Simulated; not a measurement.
**HgPd: substituted relatives**

An exercise on one series of results from a longer session: the logs are not shown, and one member is left open.

Method: DFT PBE, scalar-relativistic, plane waves, PAW.

2 further runs of the same task are left out: 2 set aside as unsound or not needed.

## The system as given

It takes space group P4/mmm (No. 123, tetragonal). Conventional cell: a = 3.070 Å, b = 3.070 Å, c = 3.817 Å, α = 90.00°, β = 90.00°, γ = 90.00°. Around Hg (site symmetry 4/mmm) lie 8 Pd at 2.89 Å and 4 Hg at 3.07 Å. Pd (site symmetry 4/mmm) is surrounded by 8 Hg at 2.89 Å and 4 Pd at 3.07 Å.

As a file:

```
CELL_PARAMETERS angstrom
3.07041 0.00000 0.00000
0.00000 3.07041 0.00000
0.00000 0.00000 3.81689
ATOMIC_POSITIONS crystal
Hg 0.00000 0.00000 0.00000
Pd 0.50000 0.50000 0.50000
```

This cell was relaxed beforehand with the same method: volume 17.99 Å³/atom, gap on the mesh none (metal).

Set-up of the first run:

The input, input.yaml:

```yaml
crystal:
  lattice:
    - [3.0474326748, 0.0, 0.0]
    - [0.0, 3.0474326748, 0.0]
    - [0.0, 0.0, 3.7883236686]
  atoms:
    - { symbol: Hg, position: [0.0, 0.0, 0.0] }
    - { symbol: Pt, position: [0.5, 0.5, 0.5] }
basis:
  ecutwfc: 420
kpoints:
  mp_grid: { grid: [6, 6, 6] }
hamiltonian:
  xc: pbe
scf:
  occupations: { method: gaussian, width: 0.1 }
output:
  forces: true
  stress: true
  eigenvalues: true
```

Started as:

```sh
$ dft run input.yaml --threads 1 --pin off --max-ram 1331MiB --backend cpu --events-out ev --progress --plain --runs-dir out
```

Steps of the session up to this table: Probe: one point at the start (HgPt); Full relaxation (HgPt); Probe: one point at the start (TlPd); Full relaxation (TlPd); Probe: one point at the start (TlRh); Rough relaxation on the coarse mesh (TlRh); The relaxation (TlRh).

One table of the session follows, with a row left open; its other results are not shown here.

It belongs to the step «The crystals compared». Lengths are those of the vectors of the cell that was run:

| swap | volume (Å³/atom) | a (Å) | b (Å) | c (Å) |
| --- | --- | --- | --- | --- |
| none | 17.99 | 3.070 | 3.070 | 3.817 |
| Pd → Pt | 18.07 | 3.030 | 3.030 | 3.936 |
| Hg → Tl | 19.68 | 3.396 | 3.396 | 3.414 |
| Hg → Tl, Pd → Rh | ? | ? | ? | ? |

Estimate the missing values for Hg → Tl, Pd → Rh.

The run gave: volume (Å³/atom): 18.25; a (Å): 3.245; b (Å): 3.245; c (Å): 3.468. In the column «volume (Å³/atom)» it lies between Pd → Pt (18.07) and Hg → Tl (19.68).

Lengths are those of the computed cell.

Wall-clock times with 2 atoms in the input: PBE single point (3 runs), 1.2 to 2 s each; PBE cell relaxation (5 runs), 9.2 to 53 s each. They ran on one thread (processor not recorded). Each time covers all that its run computed. The program was a development build.
